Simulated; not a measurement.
# CoNiGe: from a guess to a relaxed structure

The task: take a trial cell of CoNiGe to zero force and stress.

Program: an electronic-structure code. Level of theory: DFT PBE, scalar-relativistic, plane waves, PAW. These are calculated values, not measurements.

3 further runs of the same task are left out: 2 that didn't finish, 1 set aside as unsound or not needed.

## 1. The starting structure

Symmetry: Immm, No. 71, orthorhombic system. Conventional cell: a = 4.210 Å, b = 4.307 Å, c = 4.466 Å, α = 90.00°, β = 90.00°, γ = 90.00°. Around Co (site symmetry mmm) lie 2 Ni at 2.11 Å and 2 Ge at 2.15 Å. Ni (site symmetry mmm) has 2 Co at 2.11 Å and 2 Ge at 2.23 Å as nearest neighbours. Around Ge (site symmetry mmm) lie 2 Co at 2.15 Å and 2 Ni at 2.23 Å.

Coordinates:

```cif
data_structure
_symmetry_space_group_name_H-M 'Immm'
_symmetry_Int_Tables_number 71
_cell_length_a 4.2104
_cell_length_b 4.3069
_cell_length_c 4.4660
_cell_angle_alpha 90.000
_cell_angle_beta 90.000
_cell_angle_gamma 90.000
_cell_volume 80.99
loop_
_atom_site_label
_atom_site_type_symbol
_atom_site_symmetry_multiplicity
_atom_site_Wyckoff_symbol
_atom_site_fract_x
_atom_site_fract_y
_atom_site_fract_z
_atom_site_occupancy
Co1 Co 2 b 0.50000 0.00000 0.00000 1
Ni1 Ni 2 a 0.00000 0.00000 0.00000 1
Ge1 Ge 2 c 0.00000 0.00000 0.50000 1
```

The cell is invented: random cell by space group and Wyckoff sites (Immm, No. 71). The dimensions are guesses.

## 2. The guess as it stands, on a coarse mesh

The input, input.yaml:

```yaml
crystal:
  lattice:
    - [-2.10521993, 2.15343169, 2.23299511]
    - [2.10521993, -2.15343169, 2.23299511]
    - [2.10521993, 2.15343169, -2.23299511]
  atoms:
    - { symbol: Co, position: [0.0, 0.5, 0.5], spin: 3.0 }
    - { symbol: Ni, position: [0.0, 0.0, 0.0], spin: 2.0 }
    - { symbol: Ge, position: [0.5, 0.5, 0.0] }
basis:
  ecutwfc: 420
kpoints:
  mp_grid: { grid: [6, 6, 6] }
hamiltonian:
  xc: pbe
scf:
  occupations: { method: gaussian, width: 0.1 }
  lower_state_search: "off"
output:
  forces: true
  stress: true
  eigenvalues: true
  populations: true
magnetization:
  spin_polarized: true
```

Run with:

```console
$ dft run input.yaml --threads 4 --pin off --max-ram 8192MiB --backend cpu --events-out ev --progress --plain --runs-dir out
```

Output, cut to the lines that bear on the results:

```text
[...]
SCF converged after 18 iterations
an eigenvalue changed by more than its tolerance at an iteration that met the thresholds in force, so the SCF went on 1 time: the last check found none over its tolerance
Magnetization: 1.5964 μB (25.2982 up, 23.7018 down)
Absolute magnetization: 1.7351 μB (∫|ρ↑−ρ↓|, with the PAW one-centre terms)
Spin contamination: 0.0304 ħ² per cell (⟨S²⟩ above its minimum at these occupations)
Per-site moments (μB) at R_I (Å): [(1.0808680056720514, 0.868403221125), (0.5103748672831363, 0.868403221125), (-0.006671798660688192, 0.8882905721250001)]
Free energy (F): -15258.321537 eV
[...]
E sigma→0 (E₀):  -15258.312748 eV
Entropy (-TS):   -0.017579 eV (-5.860 meV/atom)
Fermi energy:    14.884837 eV
[...]
--- Forces (eV/Å), atoms counted from 1 ---
  atom   1  Co     0.00000000     0.00000000    -0.00000000
  atom   2  Ni     0.00000000     0.00000000     0.00000000
  atom   3  Ge     0.00000000     0.00000000     0.00000000
[...]
--- Stress (GPa, compression-positive) ---
       36.918806      -0.000000       0.000000
       -0.000000      30.233832       0.000000
        0.000000       0.000000      13.097867
  P = ⅓ Tr σ = 26.7502 GPa (267.502 kbar)
--- Band table (eV; the first three rows and the last of 92) ---
[...]
--- Löwdin populations: 3 sites ---
  site symbol       q [e]    m [muB]
     0     Co     16.6445     1.1436
     1     Ni     17.5515     0.5006
     2     Ge     14.5129    -0.0217
  spilling = 0.005943 (of n_electrons = 49.000000)
```

Wall time 7.5 s (4 threads of Arm Neoverse N1, shared host); peak memory 0.42 GiB.

Site by site:

```tsv
atom	moment in the atom's sphere (μB)	Löwdin electrons
Co1	1.08	16.64
Ni2	0.51	17.55
Ge3	-0.01	14.51
```

The Löwdin counts miss 0.29 of the 49 electrons, which the atomic orbitals do not span, so they are no charges.

The probe gives pressure 26.8 GPa, largest force 0.00 eV/Å, gap on this mesh none (metal). A cheap, loose relaxation comes first.

## 3. Rough relaxation on the coarse mesh

Edit input.yaml of step 2 so:

```diff
@@ -25 +25,6 @@
   spin_polarized: true
+relax:
+  adjacent_minimum: "off"
+  f_tol: 0.04
+  max_steps: 70
+  cell: { stress_tol: 0.4 }
```

Run with:

```console
$ dft run input.yaml --threads 4 --pin off --max-ram 8192MiB --backend cpu --events-out ev --progress --plain --runs-dir out
```

Output:

```text
Warning: RAYON_NUM_THREADS=4 ignored (pool sized by the plan → 4); use --threads N
Engine: dft, aarch64-unknown-linux-gnu
Pseudopotentials: kind: paw
Pseudopotential: Co, paw, valence charge 17, recommended cutoff 420 eV (normal), Co.paw
Pseudopotential: Ni, paw, valence charge 18, recommended cutoff 420 eV (normal), Ni.paw
Pseudopotential: Ge, paw, valence charge 14, recommended cutoff 420 eV (normal), Ge.paw
Functional definition: PBE
  parameter kappa = 0.804
  parameter beta = 0.06672455060314922
  exchange = pbe_x(kappa = kappa, mu = beta*pi^2/3)
  correlation = pbe_c(beta = beta)
Crystal: 3 atoms, lattice volume = 40.493 Å³
Basis set: ecut = 420 eV, 787 PW (Γ), exchange–correlation on 54×54×54 points (8 copies of the dense FFT grid, shifted against one another)
Bands: 33, of which v1, the nominal top of the filled ones, is band 25 counted from 1 (24 counted from 0)
Symmetry: 8 space group operations
Space group: Immm (ITA 71), of the structure as read, at distance tolerance 3.4e-5 Å
Magnetic group: BNS 71.533 (UNI 631), of the structure as read, at distance tolerance 3.4e-5 Å
k-points: 46 of 216
Non-local potential: Co, projectors of the file, l = 0: 3, l = 1: 2, l = 2: 3, l = 3: 1
Non-local potential: Ni, projectors of the file, l = 0: 3, l = 1: 2, l = 2: 3, l = 3: 1
Non-local potential: Ge, projectors of the file, l = 0: 2, l = 1: 2, l = 2: 3, l = 3: 1
PAW form: soft (Blöchl's): semilocal exchange-correlation on the pseudo side does not see the compensation charge
PAW one-centre angular grid: Co, 590 points (default); XC on 64 Gauss nodes
PAW one-centre angular grid: Ni, 590 points (default); XC on 64 Gauss nodes
PAW one-centre angular grid: Ge, 590 points (default); XC on 64 Gauss nodes
Initial density: superposition of atomic densities (chi_scale 0.1, normalization cell)
Starting moments: Σ|m| = 5 μB on 2 of 3 sites
Initial wavefunctions: pseudopotential atomic-orbital guess
Functional: x = pbe(κ = 0.804, μ = 0.2195149727645171), c = pbe(β = 0.06672455060314922)
SCF iter   1: F=—  HF=-15258.447890 eV  |F-HF|=—  |Δ(HF+E_count)|=         —  Δρ=2.03e-1 (↑8.42e-2 ↓2.03e-1)  dr2=6.42e0  dr2_m=7.37e0  M=1.846 μB ∫|m|=2.143 μB  β_m=0.30  ethr=3.10e-3  ⟨swp⟩=5.8  Hψ=11125  notcnv=0  defer=8
preconditioner: auto → Kerker (q_TF=auto, 2.816 Å⁻¹)  [metal: Δε(μ)=0.028 eV  Ē_g=16.519 eV  σ=0.100 eV  W_gap=0.15  n_scr=14 (ndim 8)  ℏωp=33.5 eV  f_vac=0.000  D(μ)=2.89/eV (n_scr^D=34)]
spin=Collinear: Kerker preconditioning applied to the charge; magnetization (m = ρ↑ − ρ↓) channel mixes plain (no charge-response kernel on spin).
SCF iter   2: F=—  HF=-15257.802171 eV  |F-HF|=—  |Δ(HF+E_count)|=   6.46e-1  Δρ=1.22e-1 (↑1.22e-1 ↓1.11e-1)  dr2=7.45e-1  dr2_m=4.86e0  M=2.374 μB ∫|m|=2.631 μB  β_m=0.30  ethr=3.10e-3  ⟨swp⟩=2.5  Hψ=5296  notcnv=0  defer=248
Mixer restart at iter 2: flushing history
spin-set hold released at iteration 2 (the charge has settled, or the pull on large starting moments outlasts its swing): the magnetisation degrees of freedom join the quasi-Newton model from the next iteration; the mixer history was flushed
SCF iter   3: F=—  HF=-15258.027648 eV  |F-HF|=—  |Δ(HF+E_count)|=   2.25e-1  Δρ=1.08e-1 (↑8.95e-2 ↓1.08e-1)  dr2=8.22e-1  dr2_m=3.51e0  M=2.036 μB ∫|m|=2.347 μB  β_m=0.65  ethr=1.52e-3  ⟨swp⟩=2.1  Hψ=3925  notcnv=0  defer=251
SCF iter   4: F=—  HF=-15259.646725 eV  |F-HF|=—  |Δ(HF+E_count)|=    1.62e0  Δρ=1.68e-1 (↑9.72e-2 ↓1.68e-1)  dr2=1.92e1  dr2_m=7.65e-1  M=2.098 μB ∫|m|=2.324 μB  β_m=0.22  ethr=1.52e-3  ⟨swp⟩=3.1  Hψ=6101  notcnv=0  defer=251  recentre
SCF iter   5: F=—  HF=-15258.313586 eV  |F-HF|=—  |Δ(HF+E_count)|=    1.33e0  Δρ=5.71e-2 (↑5.71e-2 ↓4.21e-2)  dr2=4.49e-1  dr2_m=7.75e-1  M=1.832 μB ∫|m|=2.124 μB  β_m=0.31  ethr=1.52e-3  ⟨swp⟩=3.0  Hψ=6842  notcnv=0  defer=244
SCF iter   6: F=—  HF=-15258.306681 eV  |F-HF|=—  |Δ(HF+E_count)|=   6.91e-3  Δρ=1.15e-2 (↑8.02e-3 ↓1.15e-2)  dr2=4.09e-2  dr2_m=1.75e-2  M=1.533 μB ∫|m|=1.721 μB  β_m=0.65  ethr=9.17e-4  ⟨swp⟩=2.3  Hψ=5069  notcnv=0  defer=259
SCF iter   7: F=—  HF=-15258.321892 eV  |F-HF|=—  |Δ(HF+E_count)|=   1.52e-2  Δρ=9.68e-3 (↑3.60e-3 ↓9.68e-3)  dr2=4.48e-2  dr2_m=6.64e-3  M=1.578 μB ∫|m|=1.735 μB  β_m=0.82  ethr=8.34e-5  ⟨swp⟩=2.0  Hψ=4237  notcnv=0  defer=259
SCF iter   8: F=—  HF=-15258.321808 eV  |F-HF|=—  |Δ(HF+E_count)|=   8.39e-5  Δρ=3.44e-3 (↑2.42e-3 ↓3.44e-3)  dr2=1.01e-2  dr2_m=2.67e-4  M=1.611 μB ∫|m|=1.744 μB  β_m=0.87  ethr=8.34e-5  ⟨swp⟩=1.9  Hψ=3126  notcnv=0  defer=259
SCF iter   9: F=—  HF=-15258.321682 eV  |F-HF|=—  |Δ(HF+E_count)|=   1.26e-4  Δρ=1.62e-3 (↑8.30e-4 ↓1.62e-3)  dr2=1.76e-3  dr2_m=8.30e-5  M=1.595 μB ∫|m|=1.732 μB  β_m=0.94  ethr=2.05e-5  ⟨swp⟩=1.4  Hψ=3086  notcnv=0  defer=258
SCF iter  10: F=—  HF=-15258.321550 eV  |F-HF|=—  |Δ(HF+E_count)|=   1.32e-4  Δρ=3.91e-4 (↑2.43e-4 ↓3.91e-4)  dr2=1.24e-4  dr2_m=6.38e-6  M=1.596 μB ∫|m|=1.735 μB  β_m=0.84  ethr=3.58e-6  ⟨swp⟩=2.3  Hψ=4082  notcnv=0  defer=258
SCF iter  11: F=—  HF=-15258.321532 eV  |F-HF|=—  |Δ(HF+E_count)|=   1.77e-5  Δρ=2.41e-4 (↑1.32e-4 ↓2.41e-4)  dr2=3.65e-5  dr2_m=2.61e-6  M=1.598 μB ∫|m|=1.736 μB  β_m=0.79  ethr=2.53e-7  ⟨swp⟩=2.0  Hψ=4299  notcnv=0  defer=258
SCF iter  12: F=—  HF=-15258.321537 eV  |F-HF|=—  |Δ(HF+E_count)|=   4.72e-6  Δρ=1.59e-4 (↑8.25e-5 ↓1.59e-4)  dr2=1.61e-5  dr2_m=1.26e-6  M=1.597 μB ∫|m|=1.736 μB  β_m=0.89  ethr=7.44e-8  ⟨swp⟩=2.0  Hψ=3243  notcnv=0  defer=258
SCF iter  13: F=—  HF=-15258.321537 eV  |F-HF|=—  |Δ(HF+E_count)|=   2.90e-7  Δρ=7.13e-5 (↑1.97e-5 ↓7.13e-5)  dr2=2.06e-6  dr2_m=3.24e-7  M=1.597 μB ∫|m|=1.735 μB  β_m=0.88  ethr=3.29e-8  ⟨swp⟩=1.8  Hψ=3184  notcnv=0  defer=258
SCF iter  14: F=—  HF=-15258.321537 eV  |F-HF|=—  |Δ(HF+E_count)|=   5.85e-9  Δρ=2.34e-5 (↑1.45e-5 ↓2.34e-5)  dr2=3.78e-7  dr2_m=1.96e-8  M=1.596 μB ∫|m|=1.735 μB  β_m=0.89  ethr=4.21e-9  ⟨swp⟩=2.1  Hψ=3488  notcnv=0  defer=258
SCF iter  15: F=—  HF=-15258.321537 eV  |F-HF|=—  |Δ(HF+E_count)|=   2.69e-8  Δρ=3.37e-5 (↑1.44e-5 ↓3.37e-5)  dr2=6.89e-7  dr2_m=3.75e-8  M=1.596 μB ∫|m|=1.735 μB  β_m=0.64  ethr=7.71e-10  ⟨swp⟩=2.0  Hψ=3379  notcnv=0  defer=258
SCF iter  16: F=—  HF=-15258.321537 eV  |F-HF|=—  |Δ(HF+E_count)|=   3.20e-8  Δρ=1.90e-5 (↑7.93e-6 ↓1.90e-5)  dr2=2.22e-7  dr2_m=1.23e-8  M=1.596 μB ∫|m|=1.735 μB  β_m=0.82  ethr=7.71e-10  ⟨swp⟩=1.0  Hψ=2787  notcnv=0  defer=258
iter 17 did not close the SCF: its close was put off until two iterations running show no level that it waits for move by more than its bar (scf_convergence_deferred on its scf_iter line)
SCF iter  17: F=-15258.321537 eV  HF=-15258.321537 eV  |F-HF|=1.09e-8  |Δ(HF+E_count)|=   1.13e-8  Δρ=4.20e-6 (↑1.85e-6 ↓4.20e-6)  dr2=1.12e-8  dr2_m=5.67e-10  M=1.596 μB ∫|m|=1.735 μB  β_m=0.84  ethr=2.04e-10  ⟨swp⟩=8.6  Hψ=11066  notcnv=0
iter 18 did not close the SCF: its close was put off until two iterations running show no level that it waits for move by more than its bar (scf_convergence_deferred on its scf_iter line)
SCF iter  18: F=-15258.321537 eV  HF=-15258.321537 eV  |F-HF|=2.53e-10  |Δ(HF+E_count)|=  6.15e-10  Δρ=7.12e-7 (↑3.33e-7 ↓7.12e-7)  dr2=3.07e-10  dr2_m=1.87e-11  M=1.596 μB ∫|m|=1.735 μB  β_m=0.92  ethr=2.29e-11  ⟨swp⟩=2.0  Hψ=6950  notcnv=0
SCF iter  19: F=-15258.321537 eV  HF=-15258.321537 eV  |F-HF|=1.82e-12  |Δ(HF+E_count)|=  7.28e-12  Δρ=9.73e-8 (↑3.17e-8 ↓9.73e-8)  dr2=3.13e-12  dr2_m=6.08e-13  M=1.596 μB ∫|m|=1.735 μB  ethr=1.00e-12  ⟨swp⟩=1.0  Hψ=6182  notcnv=0
SCF 1 converged in 19 iterations: F = -15258.321537 eV  dr2 = 3.13e-12
relax step   1: F+E_penalty+E_count = -15258.32153734 eV  Δ(F+E_penalty+E_count) = +0.000e0 eV  max|allowed force component| = 4.207e-30 eV/Å  Δτ_max = 0.0000 Å  P = +26.750 GPa  Ω = 40.493 Å³  (19 SCF iters, dr2 threshold 1.00e-7 eV, accepted)
[... from here on, the SCF cycles and remarks between the steps are left out ...]
relax step   2: F+E_penalty+E_count = -15258.84236266 eV  Δ(F+E_penalty+E_count) = -5.208e-1 eV  max|allowed force component| = 2.254e-28 eV/Å  Δτ_max = 0.0000 Å  P = +8.420 GPa  Ω = 44.841 Å³  energy of the carried Pulay correction = -2.566e-3 eV  (15 SCF iters, dr2 threshold 3.00e-7 eV, accepted)
relax step   3: F+E_penalty+E_count = -15258.93538127 eV  Δ(F+E_penalty+E_count) = -9.302e-2 eV  max|allowed force component| = 1.775e-29 eV/Å  Δτ_max = 0.0000 Å  P = +1.640 GPa  Ω = 47.158 Å³  energy of the carried Pulay correction = -3.847e-3 eV  (14 SCF iters, dr2 threshold 3.00e-7 eV, accepted)
relax step   4: F+E_penalty+E_count = -15258.94284725 eV  Δ(F+E_penalty+E_count) = -7.466e-3 eV  max|allowed force component| = 4.191e-30 eV/Å  Δτ_max = 0.0000 Å  P = +1.357 GPa  Ω = 47.303 Å³  energy of the carried Pulay correction = -3.958e-3 eV  (11 SCF iters, dr2 threshold 3.00e-7 eV, accepted)
relax step   5: F+E_penalty+E_count = -15258.94498986 eV  Δ(F+E_penalty+E_count) = -2.143e-3 eV  max|allowed force component| = 5.916e-31 eV/Å  Δτ_max = 0.0000 Å  P = +0.111 GPa  Ω = 47.791 Å³  energy of the carried Pulay correction = -4.213e-3 eV  (9 SCF iters, dr2 threshold 3.00e-7 eV, accepted)
relax step   6: F+E_penalty+E_count = -15258.96212621 eV  Δ(F+E_penalty+E_count) = -1.714e-2 eV  max|allowed force component| = 2.630e-31 eV/Å  Δτ_max = 0.0000 Å  P = +0.937 GPa  Ω = 47.791 Å³  stress off target by 1.49e0 GPa  SCF on the basis re-selected at this cell (its energy is not comparable with the rows above)  (12 SCF iters)
relax step   7: F+E_penalty+E_count = -15258.96374211 eV  Δ(F+E_penalty+E_count) = -1.616e-3 eV  max|allowed force component| = 3.340e-29 eV/Å  Δτ_max = 0.0000 Å  P = +0.154 GPa  Ω = 48.184 Å³  energy of the carried Pulay correction = -1.842e-4 eV  (10 SCF iters, dr2 threshold 3.00e-7 eV, accepted)
relax step   8: F+E_penalty+E_count = -15258.96391391 eV  Δ(F+E_penalty+E_count) = -1.718e-4 eV  max|allowed force component| = 3.944e-30 eV/Å  Δτ_max = 0.0000 Å  P = +0.145 GPa  Ω = 48.184 Å³  stress off target by 2.69e-1 GPa  SCF on the basis re-selected at this cell (its energy is not comparable with the rows above)  (10 SCF iters)
basis re-selected at this cell: Δ(F+E_penalty+E_count) = -1.718e-4 eV, ΔP = -0.009 GPa vs the last step (what re-selecting the basis moved, of the pressure what is left beyond the Pulay correction that the steps carried, after the strain that the cell walked since its last selection, with what the two solves' SCF thresholds leave and, on support functions, any second-order correction that the steps lacked; it is no measure of the basis error at this ecutwfc). This SCF's stress stands 2.69e-1 GPa from its target on what of the cell is left free (relax.cell.stress_tol is 4.00e-1 GPa) and its largest allowed force component is 3.94e-30 eV/Å (relax.f_tol is 4.00e-2 eV/Å): within both
SCF converged after 10 iterations
Magnetization: 1.8162 μB (25.4081 up, 23.5919 down)
Absolute magnetization: 2.0484 μB (∫|ρ↑−ρ↓|, with the PAW one-centre terms)
Spin contamination: 0.0531 ħ² per cell (⟨S²⟩ above its minimum at these occupations)
Per-site moments (μB) at R_I (Å): [(1.4414230743789958, 0.9470422273253795), (0.4218311265451563, 0.9370029534070344), (-0.023753051277229622, 0.9370029534070344)]
Free energy (F): -15258.963914 eV
Harris-Foulkes:  -15258.963914 eV  (|F-HF|=9.64e-11)
Internal energy: -15258.944140 eV  (E = F + TS)
E sigma→0 (E₀):  -15258.954027 eV
Entropy (-TS):   -0.019774 eV (-6.591 meV/atom)
Fermi energy:    11.843159 eV
--- Per-component energies (eV) ---
  E_band       = -850.460824
  E_kinetic    = 846.845686
  E_local      = -10128.955813  (includes V_loc(G=0)·N_el)
  E_nonlocal   = 1519.521138
  E_hartree    = 4314.457623
  E_xc         = -316.383734
  E_vxc        = -375.030768  (∫ρ·V_xc dr)
  E_paw        = -5173.094780  (= ΣΔE_a)
  E_vpaw       = -1341.757366  (= ΣTr[D̂ρ^β])
  E_aug_tail   = 0.000879  (compensation charges beyond the density's cutoff)
  E_ewald      = -6321.335139
  E_smearing   = -0.019774  (= −TS)
  E_closure    = 0.000000  (closes the sum)
  Σ components = -15258.963914   (vs F -15258.963914, Δ=0.00e0)
--- Forces (eV/Å), atoms counted from 1 ---
  atom   1  Co     0.00000000     0.00000000     0.00000000
  atom   2  Ni     0.00000000     0.00000000     0.00000000
  atom   3  Ge     0.00000000     0.00000000     0.00000000
  max |Σ_I F_I| component: 7.10e-30 eV/Å
--- Stress (GPa, compression-positive) ---
        0.268571       0.000000       0.000000
        0.000000       0.106181       0.000000
        0.000000       0.000000       0.061726
  P = ⅓ Tr σ = 0.1455 GPa (1.455 kbar)
--- Band table (eV; the first three rows and the last of 92) ---
  k-point 0 ↑: bands = ["-91.4188", "-83.7800", "-52.0208", "-51.9694", "-51.5038", "-47.3314", "-47.0246", "-46.8897", "-12.6246", "-12.5755", "-12.5744", "-12.5524", "-12.4823", "1.1396", "8.0830", "8.3008", "8.5873", "9.0521", "9.8540", "10.0519", "10.6494", "10.7229", "11.0353", "11.4450", "12.4989", "12.6244", "14.1563", "16.5156", "17.0032", "19.2903", "19.3153", "21.0951", "21.1075"]
[... 3 lines left out ...]
--- Relaxed structure (6 steps of the walk, 6 accepted, 2 SCFs on fresh bases) ---
  F+E_penalty+E_count = -15258.96391391 eV   max|allowed force component| = 3.944e-30 eV/Å   (the final SCF, on the basis selected at the relaxed cell)
  cell:  # Å, volume = 48.1838 Å³
    - [-2.3098213630616398, 2.2958599450312227, 2.2715223112897807]
    - [2.3098213630616398, -2.2958599450312227, 2.2715223112897807]
    - [2.3098213630616398, 2.2958599450312227, -2.2715223112897807]
  atoms:
    - { symbol: Co, position: [1.3815962871107716e-33, 0.5, 0.5] }
    - { symbol: Ni, position: [1.4189845695002338e-35, 1.4037002017741212e-35, 1.5284367726112574e-37] }
    - { symbol: Ge, position: [0.49999999999999994, 0.49999999999999994, 2.251261885878828e-18] }
--- Löwdin populations: 3 sites ---
  site symbol       q [e]    m [muB]
     0     Co     16.5482     1.4990
     1     Ni     17.5904     0.4256
     2     Ge     14.5673    -0.0751
  spilling = 0.006002 (of n_electrons = 49.000000)
```

Run time: 44 s. Hardware: 4 threads of Arm Neoverse N1, shared host; peak memory 0.43 GiB.

Relaxation path:

```csv
step,E - E(step 1) (eV/cell),largest force component (eV/Å),pressure (GPa),volume (Å³)
1,0.0000,0.0000,26.75,40.49
2,-0.5208,0.0000,8.42,44.84
3,-0.6138,0.0000,1.64,47.16
4,-0.6213,0.0000,1.36,47.30
5,-0.6235,0.0000,0.11,47.79
6,-0.6406,0.0000,0.94,47.79
7,-0.6422,0.0000,0.15,48.18
8,-0.6424,0.0000,0.15,48.18
```

Step 1 is the start. Steps 6, 8 each repeat the geometry before them on a plane-wave basis chosen anew, so the energy can jump there without any move.

Lengths and angles in the start's conventional setting:

|  | before | after | change |
| --- | --- | --- | --- |
| a (Å) | 4.210 | 4.620 | +9.7 % |
| b (Å) | 4.307 | 4.592 | +6.6 % |
| c (Å) | 4.466 | 4.543 | +1.7 % |
| volume (Å³/atom) | 13.50 | 16.06 | +19.0 % |
| shortest distance (Å) | 2.105 | 2.272 | +7.9 % |
| space group (0.01 Å) | Immm | Immm | same |

The run keeps the 8 symmetry operations of the start, so it could not have lowered the symmetry.

Per atom:

```tsv
atom	moment in the atom's sphere (μB)	Löwdin electrons
Co1	1.44	16.55
Ni2	0.42	17.59
Ge3	-0.02	14.57
```

The Löwdin counts miss 0.29 of the 49 electrons, which the atomic orbitals do not span, so they are no charges.

(Continued in part 2 of 2.)
